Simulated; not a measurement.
**Zr3Ge: further runs on a relaxed guess**

Method: DFT PBE, scalar-relativistic, plane waves, PAW.

## Step 1: Starting point

It takes space group Fm-3m (No. 225, cubic). Conventional cell: a = 6.888 Å, b = 6.888 Å, c = 6.888 Å, α = 90.00°, β = 90.00°, γ = 90.00°. Zr (site symmetry -43m) is surrounded by 4 Zr at 2.98 Å and 4 Ge at 2.98 Å. Zr (site symmetry m-3m) has 8 Zr at 2.98 Å as nearest neighbours. Ge (site symmetry m-3m) is surrounded by 8 Zr at 2.98 Å.

Structure file:

```
CELL_PARAMETERS angstrom
0.00000 3.44402 3.44402
3.44402 0.00000 3.44402
3.44402 3.44402 0.00000
ATOMIC_POSITIONS crystal
Zr 0.25000 0.25000 0.25000
Zr 0.75000 0.75000 0.75000
Zr 0.50000 0.50000 0.50000
Ge 0.00000 0.00000 0.00000
```

The cell was relaxed beforehand at this level, starting from a generated guess, and another structure or a mixture of phases may lie lower. At a tolerance of 0.05 Å it has space group Fm-3m (No. 225); it has 20.43 Å³/atom, an uncorrected energy of -0.18 eV/atom over the elements.

## Step 2: Electronic structure at the relaxed geometry

Input file input.yaml:

```yaml
crystal:
  lattice:
    - [0.0, 3.4440177716, 3.4440177716]
    - [3.4440177716, 0.0, 3.4440177716]
    - [3.4440177716, 3.4440177716, 0.0]
  atoms:
    - { symbol: Zr, position: [0.25, 0.25, 0.25] }
    - { symbol: Zr, position: [0.75, 0.75, 0.75] }
    - { symbol: Zr, position: [0.5, 0.5, 0.5], spin: 0.35 }
    - { symbol: Ge, position: [0.0, 0.0, 0.0] }
basis:
  ecutwfc: 420
kpoints:
  mp_grid: { grid: [12, 12, 12] }
  band_path:
    path:
      - [[0.0, 0.0, 0.0], [0.5, 0.0, 0.5], [0.625, 0.25, 0.625]]
      - [[0.375, 0.375, 0.75], [0.0, 0.0, 0.0], [0.5, 0.5, 0.5], [0.5, 0.25, 0.75], [0.5, 0.0, 0.5]]
    npoints: 14
hamiltonian:
  xc: pbe
scf:
  occupations: { method: gaussian, width: 0.1 }
  n_extra_bands: 10
output:
  forces: true
  stress: true
  eigenvalues: true
  populations: true
  dos: { projected: true, de: 0.02, nscf_kmesh: { grid: [15, 15, 15] } }
  bader: true
  write_density: true
  write_potential: true
  elf: true
  volumetric_format: npy
magnetization:
  spin_polarized: true
checkpoint:
  read: start.run
  write: ck
  compress: false
  write_wavefunctions: false
  write_every: 100000
```

Started as:

```
> dft run input.yaml --threads 1 --pin off --max-ram 2048MiB --backend cpu --events-out ev --progress --plain --runs-dir out
```

Q: Estimate wall time and peak memory on 1 thread of Intel Xeon Platinum 8488C (Sapphire Rapids), shared host.

About 56 s, with a peak of 0.71 GiB.
